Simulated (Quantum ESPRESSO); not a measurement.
LiSiP:

```
Li Si P
1.0
     2.02883   -2.15990    0.00000
     2.02883    2.15990    0.00000
     0.00000    0.00000    5.44505
Li Si P
1 1 1
Direct
  0.50000 0.50000 0.50000
  0.50000 0.50000 0.00000
  0.00000 0.00000 0.00000
```

The cell was built by a generator and needn't be a form met in nature.

Base run:

- Program: Quantum ESPRESSO 7.5
- Functional: PBE
- Potentials or basis: SSSP 1.3 efficiency PBE
- Cutoff: 748 eV
- Density cutoff: 5987 eV
- k mesh: 9 × 9 × 5
- Occupations: fermi-dirac, width 0.05 eV
- Spin: no spin polarisation

Its results: band gap on the k mesh none (metal or under the smearing width); pressure 33.4 GPa.

Problem. The run is repeated on the same cell with these changes: potentials or basis from SSSP 1.3 efficiency PBE to JTH 2.0 PBE; cutoff from 748 eV to 490 eV; density cutoff from 5987 eV to 2939 eV; occupations from fermi-dirac, width 0.05 eV to cold, width 0.05 eV. What comes out?

Solution. Band gap on the k mesh none (metal or under the smearing width); pressure 32.9 GPa.

Caveats: the pressure on the cell as given is tens of GPa; the cutoff is low for these files, which shifts pressure and relaxed volume (some runs).

Wall-clock times with 3 atoms in the input: PBE band structure, 26 s; PBE single point, 36 s. They ran on one thread of Intel Xeon Platinum 8375C (Ice Lake). This isn't a like-for-like benchmark. The hosts were shared with other jobs.
